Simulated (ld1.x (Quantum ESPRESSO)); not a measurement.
# At, TM: a sweep of the radius of the local potential

Aim: generate and test one potential in full, then change the radius of the local potential and see what happens to hardness, ghosts and transferability.

The numbers are computed with ld1.x (Quantum ESPRESSO) 7.5 (PBE, fully relativistic, spin-unpolarised reference atom).

2 further runs of the same task are left out: 2 that didn't finish.

### Step 1. Starting point

The settings as typed:

```
element                        : astatine (At, Z = 85)
type                           : norm-conserving Troullier–Martins (Kleinman–Bylander form)
frozen core                    : [Kr] 4d10 4f14 5s2
valence charge                 : 23
reference configuration        : 5p6 5d10 6s2 6p4 (charge +1)
partial waves                  : 6s (bound): rc 1.65 bohr; 5p (bound): rc 1.05 bohr; 5d (bound): rc 1.75 bohr
occupied shells without a wave : 6p
local potential                : all-electron potential smoothed inside 1.35 bohr (lloc = -2)
core correction                : a·sin(br)/r model core inside 1.05 bohr
```

An earlier all-electron run gives the scale for the radii.

All-electron outer shells of the reference configuration (PBE, scalar-relativistic, ld1.x):

```csv
shell,level (eV),outermost node (bohr),outermost maximum (bohr)
4f,-203.52,–,0.33
5s,-195.53,0.43,0.74
5p,-125.83,0.46,0.82
5d,-48.58,0.49,0.97
6s,-27.87,0.93,1.70
6p,-14.47,1.07,2.13
```

### Step 2. The first potential

The input, At.in:

```
 &input
   title='At', zed=85., rel=2, dft='PBE', iswitch=3,
   config='[Xe] 4f14 5d10 6s2 6p4', rel_dist='average',
   nld=5, rlderiv=1.90, eminld=-11.0, emaxld=5.0, deld=0.04
 /
 &inputp
   pseudotype=2, tm=.true., lloc=-2, rcloc=1.35,
   nlcc=.true., rcore=1.05,
   file_pseudopw='At.UPF', file_wfcaegen='ae.wfc', file_wfcncgen='nc.wfc', file_beta='beta', file_chi='chi'
 /
3
6S  1  0   2.00   0.00  1.65  1.65  0.0
5P  2  1   6.00   0.00  1.05  1.05  0.0
5D  3  2  10.00   0.00  1.75  1.75  0.0
 &test
   configts(1)='5p6 5d10 6s2 6p4'
 /
```

Launch:

```
ld1.x < At.in > At.out
```

The output, At.out (without the banner and most projector matrices):

```text
     Program LD1 v.7.5
     --------------------------- All-electron run ----------------------------

     At
     dirac relativistic calculation

     atomic number is 85.00
     dft =PBE   lsd =0 sic =0 latt =0  beta=0.20 tr2=1.0E-14
     Exchange-correlation= PBE
                           (   1   4   3   4   0   0   0)
     mesh =1285 r(mesh) = 100.21809 a.u. xmin = -7.00 dx = 0.01250
     1 Ry =  13.60569312 eV, c = 137.03599908

     n l j   nl                  e(Ry)          e(Ha)          e(eV)
     Spin orbit split results
     1 0 0.5 1S 1( 2.00)     -7038.7735     -3519.3868    -95767.3922
     2 0 0.5 2S 1( 2.00)     -1275.3303      -637.6652    -17351.7532
     2 1 0.5 2P 1( 2.00)     -1226.2017      -613.1009    -16683.3242
     2 1 1.5 2P 1( 4.00)     -1035.0485      -517.5243    -14082.5524
     3 0 0.5 3S 1( 2.00)      -311.6017      -155.8009     -4239.5572
     3 1 0.5 3P 1( 2.00)      -289.4104      -144.7052     -3937.6291
     3 1 1.5 3P 1( 4.00)      -246.3166      -123.1583     -3351.3081
     4 0 0.5 4S 1( 2.00)       -73.8826       -36.9413     -1005.2235
     4 1 0.5 4P 1( 2.00)       -64.1552       -32.0776      -872.8764
     4 1 1.5 4P 1( 4.00)       -53.3938       -26.6969      -726.4590
     3 2 1.5 3D 1( 4.00)      -210.3108      -105.1554     -2861.4239
     3 2 2.5 3D 1( 6.00)      -201.2528      -100.6264     -2738.1833
     5 0 0.5 5S 1( 2.00)       -14.3136        -7.1568      -194.7459
     5 1 0.5 5P 1( 2.00)       -10.8427        -5.4214      -147.5229
     5 1 1.5 5P 1( 4.00)        -8.6515        -4.3257      -117.7096
     4 2 1.5 4D 1( 4.00)       -37.6632       -18.8316      -512.4344
     4 2 2.5 4D 1( 6.00)       -35.6573       -17.8286      -485.1422
     4 3 2.5 4F 1( 6.00)       -15.1611        -7.5806      -206.2774
     4 3 3.5 4F 1( 8.00)       -14.6838        -7.3419      -199.7839
     5 2 1.5 5D 1( 4.00)        -3.7254        -1.8627       -50.6864
     5 2 2.5 5D 1( 6.00)        -3.4372        -1.7186       -46.7652
     6 0 0.5 6S 1( 2.00)        -2.0379        -1.0190       -27.7271
     6 1 0.5 6P 1( 1.33)        -1.2435        -0.6217       -16.9185
     6 1 1.5 6P 1( 2.67)        -0.9966        -0.4983       -13.5598
     Averaged results
     1 0     1S 1( 2.00)     -7038.7735     -3519.3868    -95767.3922
     2 0     2S 1( 2.00)     -1275.3303      -637.6652    -17351.7532
     2 1     2P 1( 6.00)     -1098.7662      -549.3831    -14949.4764
     3 0     3S 1( 2.00)      -311.6017      -155.8009     -4239.5572
     3 1     3P 1( 6.00)      -260.6812      -130.3406     -3546.7484
     4 0     4S 1( 2.00)       -73.8826       -36.9413     -1005.2235
     4 1     4P 1( 6.00)       -56.9809       -28.4905      -775.2648
     3 2     3D 1(10.00)      -204.8760      -102.4380     -2787.4795
     5 0     5S 1( 2.00)       -14.3136        -7.1568      -194.7459
     5 1     5P 1( 6.00)        -9.3819        -4.6910      -127.6474
     4 2     4D 1(10.00)       -36.4597       -18.2298      -496.0591
     4 3     4F 1(14.00)       -14.8884        -7.4442      -202.5668
     5 2     5D 1(10.00)        -3.5525        -1.7762       -48.3337
     6 0     6S 1( 2.00)        -2.0379        -1.0190       -27.7271
     6 1     6P 1( 4.00)        -1.0789        -0.5395       -14.6794

     final scf error:  3.7E-15 reached in  26 iterations

     Etot =  -45854.505951 Ry,  -22927.252975 Ha, -623882.336273 eV

     Ekin =   54163.003951 Ry,   27081.501975 Ha,  736925.210370 eV
     Encl = -116649.435969 Ry,  -58324.717985 Ha,-1587096.428765 eV
     Eh   =   17462.798813 Ry,    8731.399406 Ha,  237593.481715 eV
     Exc  =    -830.872745 Ry,    -415.436372 Ha,  -11304.599592 eV

     normalization and overlap integrals

     s(1S/1S) =  1.000000  <r> =   0.0153  <r2> =    0.0003  r(max) =   0.0093
     s(2S/2S) =  1.000000  <r> =   0.0636  <r2> =    0.0049  r(max) =   0.0541
     s(2P/2P) =  1.000000  <r> =   0.0520  <r2> =    0.0034  r(max) =   0.0400
     s(2P/2P) =  1.000000  <r> =   0.0613  <r2> =    0.0046  r(max) =   0.0477
     s(3S/3S) =  1.000000  <r> =   0.1652  <r2> =    0.0314  r(max) =   0.1526
     s(3P/3P) =  1.000000  <r> =   0.1559  <r2> =    0.0284  r(max) =   0.1433
     s(3P/3P) =  1.000000  <r> =   0.1728  <r2> =    0.0347  r(max) =   0.1584
     s(4S/4S) =  1.000000  <r> =   0.3630  <r2> =    0.1489  r(max) =   0.3438
     s(4P/4P) =  1.000000  <r> =   0.3632  <r2> =    0.1503  r(max) =   0.3395
     s(4P/4P) =  1.000000  <r> =   0.3983  <r2> =    0.1803  r(max) =   0.3753
     s(3D/3D) =  1.000000  <r> =   0.1498  <r2> =    0.0263  r(max) =   0.1234
     s(3D/3D) =  1.000000  <r> =   0.1549  <r2> =    0.0280  r(max) =   0.1281
     s(5S/5S) =  1.000000  <r> =   0.7893  <r2> =    0.6974  r(max) =   0.7370
     s(5P/5P) =  1.000000  <r> =   0.8348  <r2> =    0.7843  r(max) =   0.7652
     s(5P/5P) =  1.000000  <r> =   0.9204  <r2> =    0.9535  r(max) =   0.8456
     s(4D/4D) =  1.000000  <r> =   0.4000  <r2> =    0.1847  r(max) =   0.3614
     s(4D/4D) =  1.000000  <r> =   0.4110  <r2> =    0.1948  r(max) =   0.3706
     s(4F/4F) =  1.000000  <r> =   0.4149  <r2> =    0.2044  r(max) =   0.3270
     s(4F/4F) =  1.000000  <r> =   0.4208  <r2> =    0.2102  r(max) =   0.3312
     s(5D/5D) =  1.000000  <r> =   1.1010  <r2> =    1.3907  r(max) =   0.9463
     s(5D/5D) =  1.000000  <r> =   1.1377  <r2> =    1.4863  r(max) =   0.9825
     s(6S/6S) =  1.000000  <r> =   1.9243  <r2> =    4.1594  r(max) =   1.7029
     s(6P/6P) =  1.000000  <r> =   2.2704  <r2> =    5.8430  r(max) =   1.9539
     s(6P/6P) =  1.000000  <r> =   2.5668  <r2> =    7.4713  r(max) =   2.1866

     ------------------------ End of All-electron run ------------------------

     --------------------- Generating NC pseudopotential ---------------------

      Generating local potential from pseudized AE potential:
      Matching radius rcloc =   1.3500
      Enforcing V''(0)=0 (lloc=-2)

      Local pseudo, rcloc= 1.360 Estimated cut-off energy=    17.31 Ry

      Computing core charge for nlcc:

       r > 1.06 : true rho core
       r < 1.06 : rho core = a sin(br)/r    a=   5.43  b=   2.59

      Integrated core pseudo-charge :   6.53

     Fully relativistic calculation: |psi|^2

     Wfc 6S LC norm =  0.99984438 SC norm =  0.00014944 missing  0.00000618

     Wfc 5P LC norm =  0.99925392 SC norm =  0.00074605 missing  0.00000003

     Wfc 5P LC norm =  0.99937071 SC norm =  0.00062908 missing  0.00000021

     Wfc 5D LC norm =  0.99955809 SC norm =  0.00044174 missing  0.00000017

     Wfc 5D LC norm =  0.99958386 SC norm =  0.00041387 missing  0.00000227

      Wfc   6S  rcut= 1.661  Using Troullier-Martins method

      Wfc   5P  rcut= 1.059  Using Troullier-Martins method

      Wfc   5P  rcut= 1.059  Using Troullier-Martins method

      Wfc   5D  rcut= 1.746  Using Troullier-Martins method

      Wfc   5D  rcut= 1.746  Using Troullier-Martins method

     ------------------- End of pseudopotential generation -------------------

     [... the all-electron block is printed once more ...]


     Computing logarithmic derivative in   1.89386
     Computing logarithmic derivative in   1.89386
     Computing the partial wave expansion
     R is outside the sphere for l=    0 j= 0.50
     R is outside the sphere for l=    1 j= 0.50
     R is outside the sphere for l=    1 j= 1.50
     R is outside the sphere for l=    2 j= 1.50
     R is outside the sphere for l=    2 j= 2.50

     ---------------------- Testing the pseudopotential ----------------------

     At
     dirac relativistic calculation

     atomic number is 85.00   valence charge is 23.00
     dft =PBE   lsd =0 sic =0 latt =0  beta=0.20 tr2=1.0E-14
     mesh =1285 r(mesh) = 100.21809 xmin = -7.00 dx = 0.01250

     n l  j  nl             e AE (Ry)       e PS (Ry)    De AE-PS (Ry)
     2 1 0.5 5P   1( 2.00)      -10.84273      -10.84277        0.00004
     2 1 1.5 5P   1( 4.00)       -8.65150       -8.65169        0.00020
     3 2 1.5 5D   1( 4.00)       -3.72538       -3.72539        0.00000
     3 2 2.5 5D   1( 6.00)       -3.43718       -3.43719        0.00001
     1 0 0.5 6S   1( 2.00)       -2.03790       -2.03791        0.00001
     3 1 0.5 6P   1( 1.33)       -1.24349       -1.22730       -0.01619  !
     3 1 1.5 6P   1( 2.67)       -0.99662       -1.01297        0.01634  !

     eps = 9.9E-15  iter = 16

     Etot =  -45854.505951 Ry,  -22927.252975 Ha, -623882.336273 eV
     Etotps =  -427.271377 Ry,    -213.635689 Ha,   -5813.323238 eV

     Ekin =     144.613681 Ry,      72.306840 Ha,    1967.569363 eV
     Encl =    -821.257830 Ry,    -410.628915 Ha,  -11173.782006 eV
     Ehrt =     329.244342 Ry,     164.622171 Ha,    4479.597484 eV
     Ecxc =     -42.957027 Ry,     -21.478514 Ha,    -584.460131 eV
     (Ecc =      -5.504037 Ry,      -2.752019 Ha,     -74.886242 eV)
     Epseu=     -36.914543 Ry,     -18.457272 Ha,    -502.247948 eV

     ---------------------- End of pseudopotential test ----------------------
```

It took 1.9 s on 1 thread, shared host. This counts the later configuration tests of the new file too.

(Continued in part 2 of 3.)
